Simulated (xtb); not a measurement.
# GFN2-xTB run of GeSi3H9Cl (SMILES [SiH3][Ge]([SiH3])([SiH3])[Cl])

Aim: the energy of GeSi3H9Cl. 

Program for the calculation: xtb 6.7.1.

6 further runs of the same task are left out: 6 set aside as unsound or not needed.

### Step 1. The structure to begin with

GeSi3H9Cl has 14 atoms, charge 0, and is taken as a singlet. As SMILES, `[SiH3][Ge]([SiH3])([SiH3])[Cl]`. The shape comes from GFN2-xTB, which is rough for such elements, and wasn't checked as a minimum.

Bond lengths: Ge1–Cl2 2.189 Å, Ge1–Si3 2.392 Å, Ge1–Si7 2.392 Å, Ge1–Si11 2.391 Å, Si3–H4 1.465 Å, Si3–H5 1.464 Å, Si3–H6 1.464 Å, Si7–H8 1.465 Å, Si7–H9 1.464 Å, Si7–H10 1.466 Å, Si11–H12 1.464 Å, Si11–H13 1.466 Å, Si11–H14 1.465 Å. Some angles: Cl2–Ge1–Si3 103.6°, Cl2–Ge1–Si7 103.7°, Cl2–Ge1–Si11 103.8°, Si3–Ge1–Si7 114.8°, Si3–Ge1–Si11 114.4°, Si7–Ge1–Si11 114.5°, Ge1–Si3–H4 108.5°, Ge1–Si3–H5 112.1°, Ge1–Si3–H6 112.4°, Ge1–Si7–H8 112.1°.

### Step 2. The energy at GFN2-xTB

The input, input.inp:

```
$chrg 0
$spin 0
$scc
   broydamp=0.8
$end
```

The input, input.xyz:

```xyz
14

Ge     0.00374000     0.00686000     0.42493000
Cl     0.02426000     0.02501000     2.61346000
Si     2.32282000     0.00122000    -0.16115000
H      2.43338000     0.02073000    -1.62195000
H      3.00956000    -1.19976000     0.31852000
H      3.03234000     1.17228000     0.35660000
Si    -1.17107000     2.01055000    -0.14669000
H     -0.42801000     3.21315000     0.23689000
H     -2.49374000     2.07631000     0.47699000
H     -1.35684000     2.04753000    -1.60021000
Si    -1.15572000    -2.01322000    -0.11612000
H     -0.52500000    -3.19301000     0.47798000
H     -1.13983000    -2.18585000    -1.57200000
H     -2.55591000    -1.98181000     0.31275000
```

Started as:

```console
$ xtb input.xyz --input input.inp --sp --gfn2 > run.log 2> xtb.err
```

What it wrote:

```text
* xtb version 6.7.1
   ID    Z sym.   atoms
    1   32 Ge     1
    2   17 Cl     2
    3   14 Si     3, 7, 11
    4    1 H      4-6, 8-10, 12-14

           -------------------------------------------------
          |                Calculation Setup                |
           -------------------------------------------------

          program call               : xtb input.xyz --input input.inp --sp --gfn2
          coordinate file            : input.xyz
          omp threads                :                     1

           -------------------------------------------------
          |                 G F N 2 - x T B                 |
           -------------------------------------------------

      * Hamiltonian:
        H0-scaling (s, p, d)           1.850000    2.230000    2.230000
        zeta-weighting                 0.500000
      * Dispersion:
        s8                             2.700000
        a1                             0.520000
        a2                             5.000000
        s9                             5.000000
      * Repulsion:
        kExp                           1.500000    1.000000
        rExp                           1.000000
      * Coulomb:
        alpha                          2.000000
        third order                    shell-resolved
        anisotropic                    true
        a3                             3.000000
        a5                             4.000000
        cn-shift                       1.200000
        cn-exp                         4.000000
        max-rad                        5.000000

          ...................................................
          :                      SETUP                      :
          :.................................................:
          :  # basis functions                  59          :
          :  # atomic orbitals                  54          :
          :  # shells                           24          :
          :  # electrons                        32          :
          :  max. iterations                   250          :
          :  Hamiltonian                  GFN2-xTB          :
          :  restarted?                      false          :
          :  GBSA solvation                  false          :
          :  PC potential                    false          :
          :  electronic temp.          300.0000000     K    :
          :  accuracy                    1.0000000          :
          :  -> integral cutoff          0.2500000E+02      :
          :  -> integral neglect         0.1000000E-07      :
          :  -> SCF convergence          0.1000000E-05 Eh   :
          :  -> wf. convergence          0.1000000E-03 e    :
          :  Broyden damping             0.8000000          :
          :  net charge                          0          :
          :  unpaired electrons                  0          :
          ...................................................

 iter      E             dE          RMSdq      gap      omega  full diag
   1    -15.8449667 -0.158450E+02  0.952E+00    4.25       0.0  T
   2    -10.7479086  0.509706E+01  0.231E+01    1.34       1.0  T
   3    -15.3102125 -0.456230E+01  0.817E+00    3.75       1.0  T
   4    -16.3310689 -0.102086E+01  0.290E+00    4.01       1.0  T
   5    -16.4116590 -0.805901E-01  0.128E+00    4.00       1.0  T
   6    -16.3589564  0.527026E-01  0.227E+00    3.85       1.0  T
   7    -16.3851588 -0.262024E-01  0.131E+00    3.87       1.0  T
   8    -16.4159443 -0.307855E-01  0.405E-01    3.95       1.0  T
   9    -16.4159861 -0.417429E-04  0.267E-01    3.95       1.0  T
  10    -16.4159779  0.813868E-05  0.118E-01    3.95       1.0  T
  11    -16.4159692  0.877943E-05  0.482E-02    3.95       1.0  T
  12    -16.4159778 -0.859237E-05  0.496E-02    3.95       1.0  T
  13    -16.4159852 -0.740671E-05  0.248E-02    3.95       1.1  T
  14    -16.4159925 -0.734508E-05  0.797E-03    3.95       3.4  T
  15    -16.4159931 -0.551363E-06  0.420E-03    3.95       6.4  T
  16    -16.4159933 -0.221381E-06  0.849E-04    3.95      31.5  T
  17    -16.4159933 -0.287205E-09  0.367E-04    3.95      72.9  T

   *** convergence criteria satisfied after 17 iterations ***

         #    Occupation            Energy/Eh            Energy/eV
      -------------------------------------------------------------
         1        2.0000           -1.0327555             -28.1027
       ...           ...                  ...                  ...
        10        2.0000           -0.4372042             -11.8969
        11        2.0000           -0.4362192             -11.8701
        12        2.0000           -0.4257692             -11.5858
        13        2.0000           -0.4217407             -11.4761
        14        2.0000           -0.4216891             -11.4747
        15        2.0000           -0.3637858              -9.8991
        16        2.0000           -0.3636939              -9.8966 (HOMO)
        17                         -0.2184910              -5.9454 (LUMO)
        18                         -0.2107355              -5.7344
        19                         -0.2070862              -5.6351
        20                         -0.2069182              -5.6305
        21                         -0.1888977              -5.1402
       ...                                ...                  ...
        54                          1.8198861              49.5216
      -------------------------------------------------------------
                  HL-Gap            0.1452029 Eh            3.9512 eV
             Fermi-level           -0.2910924 Eh           -7.9210 eV

 SCC (total)                   0 d,  0 h,  0 min,  0.018 sec
 SCC setup                      ...        0 min,  0.000 sec (  0.577%)
 Dispersion                     ...        0 min,  0.000 sec (  0.429%)
 classical contributions        ...        0 min,  0.000 sec (  0.118%)
 integral evaluation            ...        0 min,  0.003 sec ( 14.349%)
 iterations                     ...        0 min,  0.010 sec ( 56.509%)
 molecular gradient             ...        0 min,  0.005 sec ( 27.357%)
 printout                       ...        0 min,  0.000 sec (  0.616%)

         :::::::::::::::::::::::::::::::::::::::::::::::::::::
         ::                     SUMMARY                     ::
         :::::::::::::::::::::::::::::::::::::::::::::::::::::
         :: total energy             -16.321512885077 Eh    ::
         :: gradient norm              0.000538203518 Eh/a0 ::
         :: HOMO-LUMO gap              3.951171863690 eV    ::
         ::.................................................::
         :: SCC energy               -16.415931265122 Eh    ::
         :: -> isotropic ES            0.033567541478 Eh    ::
         :: -> anisotropic ES          0.004850252975 Eh    ::
         :: -> anisotropic XC          0.007434954730 Eh    ::
         :: -> dispersion             -0.012939405457 Eh    ::
         :: repulsion energy           0.094418380046 Eh    ::
         :: add. restraining           0.000000000000 Eh    ::
         :: total charge               0.000000000000 e     ::
         :::::::::::::::::::::::::::::::::::::::::::::::::::::

           -------------------------------------------------
          |                Property Printout                |
           -------------------------------------------------

    * Orbital Energies and Occupations

         #    Occupation            Energy/Eh            Energy/eV
      -------------------------------------------------------------
         1        2.0000           -1.0327555             -28.1027
       ...           ...                  ...                  ...
         4        2.0000           -0.7133654             -19.4117
         5        2.0000           -0.5657388             -15.3945
         6        2.0000           -0.4420843             -12.0297
         7        2.0000           -0.4384911             -11.9320
         8        2.0000           -0.4383768             -11.9288
         9        2.0000           -0.4374439             -11.9035
        10        2.0000           -0.4372042             -11.8969
        11        2.0000           -0.4362192             -11.8701
        12        2.0000           -0.4257692             -11.5858
        13        2.0000           -0.4217407             -11.4761
        14        2.0000           -0.4216891             -11.4747
        15        2.0000           -0.3637858              -9.8991
        16        2.0000           -0.3636939              -9.8966 (HOMO)
        17                         -0.2184910              -5.9454 (LUMO)
        18                         -0.2107355              -5.7344
        19                         -0.2070862              -5.6351
        20                         -0.2069182              -5.6305
        21                         -0.1888977              -5.1402
        22                         -0.1887691              -5.1367
        23                         -0.1862241              -5.0674
        24                         -0.1584473              -4.3116
        25                         -0.1583857              -4.3099
        26                         -0.1503483              -4.0912
        27                         -0.1144470              -3.1143
       ...                                ...                  ...
        54                          1.8198861              49.5216
      -------------------------------------------------------------
                  HL-Gap            0.1452029 Eh            3.9512 eV
             Fermi-level           -0.2910924 Eh           -7.9210 eV

     #   Z          covCN         q      C6AA      α(0)
     1  32 Ge       3.569     0.016   172.683    23.645
     2  17 Cl       0.811    -0.311   109.010    15.972
     3  14 Si       3.674     0.413    99.508    19.114
     4   1 H        0.918    -0.118     6.241     3.907
     5   1 H        0.918    -0.099     5.512     3.672
     6   1 H        0.918    -0.098     5.486     3.663
     7  14 Si       3.673     0.413    99.507    19.114
     8   1 H        0.918    -0.099     5.539     3.681
     9   1 H        0.918    -0.097     5.469     3.658
    10   1 H        0.918    -0.118     6.226     3.902
    11  14 Si       3.673     0.413    99.510    19.115
    12   1 H        0.918    -0.098     5.485     3.663
    13   1 H        0.918    -0.118     6.248     3.909
    14   1 H        0.918    -0.099     5.531     3.678

 Mol. C6AA /au·bohr⁶  :       5582.540467
 Mol. C8AA /au·bohr⁸  :     269856.048265
 Mol. α(0) /au        :        130.693888

Wiberg/Mayer (AO) data.
largest (>0.10) Wiberg bond orders for each atom

 ---------------------------------------------------------------------------
     #   Z sym  total        # sym  WBO       # sym  WBO       # sym  WBO
 ---------------------------------------------------------------------------
     1  32 Ge   3.750 --     2 Cl   1.087    11 Si   0.756     3 Si   0.756
                             7 Si   0.756
     2  17 Cl   1.156 --     1 Ge   1.087
     3  14 Si   3.594 --     4 H    0.883     5 H    0.881     6 H    0.881
                             1 Ge   0.756
     4   1 H    0.986 --     3 Si   0.883
     5   1 H    0.989 --     3 Si   0.881
     6   1 H    0.990 --     3 Si   0.881
     7  14 Si   3.593 --    10 H    0.883     9 H    0.881     8 H    0.881
                             1 Ge   0.756
     8   1 H    0.989 --     7 Si   0.881
     9   1 H    0.990 --     7 Si   0.881
    10   1 H    0.986 --     7 Si   0.883
    11  14 Si   3.594 --    13 H    0.883    12 H    0.881    14 H    0.881
                             1 Ge   0.756
    12   1 H    0.990 --    11 Si   0.881
    13   1 H    0.986 --    11 Si   0.883
    14   1 H    0.989 --    11 Si   0.881
 ---------------------------------------------------------------------------

Topologies differ in total number of bonds
Writing topology from bond orders to xtbtopo.mol

molecular dipole:
                 x           y           z       tot (Debye)
 q only:       -0.010      -0.004      -1.188
   full:       -0.006       0.000      -0.812       2.064
molecular quadrupole (traceless):
                xx          xy          yy          xz          yz          zz
 q only:        4.065      -0.009       4.015      -0.106      -0.144      -8.080
  q+dip:        2.557       0.005       2.476      -0.058      -0.116      -5.033
   full:        2.496      -0.000       2.412      -0.057      -0.109      -4.908

           -------------------------------------------------
          | TOTAL ENERGY              -16.321512885077 Eh   |
          | GRADIENT NORM               0.000538203518 Eh/α |
          | HOMO-LUMO GAP               3.951171863690 eV   |
           -------------------------------------------------

------------------------------------------------------------------------
------------------------------------------------------------------------
 total:
 * wall-time:     0 d,  0 h,  0 min,  0.030 sec
 *  cpu-time:     0 d,  0 h,  0 min,  0.029 sec
 * ratio c/w:     0.978 speedup
 SCF:
 * wall-time:     0 d,  0 h,  0 min,  0.018 sec
 *  cpu-time:     0 d,  0 h,  0 min,  0.018 sec
 * ratio c/w:     0.984 speedup
```

Standard error:

```text
normal termination of xtb
```

It took 0.054 s on 1 thread of Intel Xeon at 2.70GHz, shared host.

### Step 3. Results

At GFN2-xTB:

```
                      quantity          value
                  total energy   -16.32151 Eh
                 dipole moment         2.06 D
                   HOMO energy       -9.90 eV
                   LUMO energy       -5.95 eV
                 HOMO–LUMO gap        3.95 eV
             dispersion energy  -33.97 kJ/mol
mean polarisability (D4 model)    130.7 bohr³
```
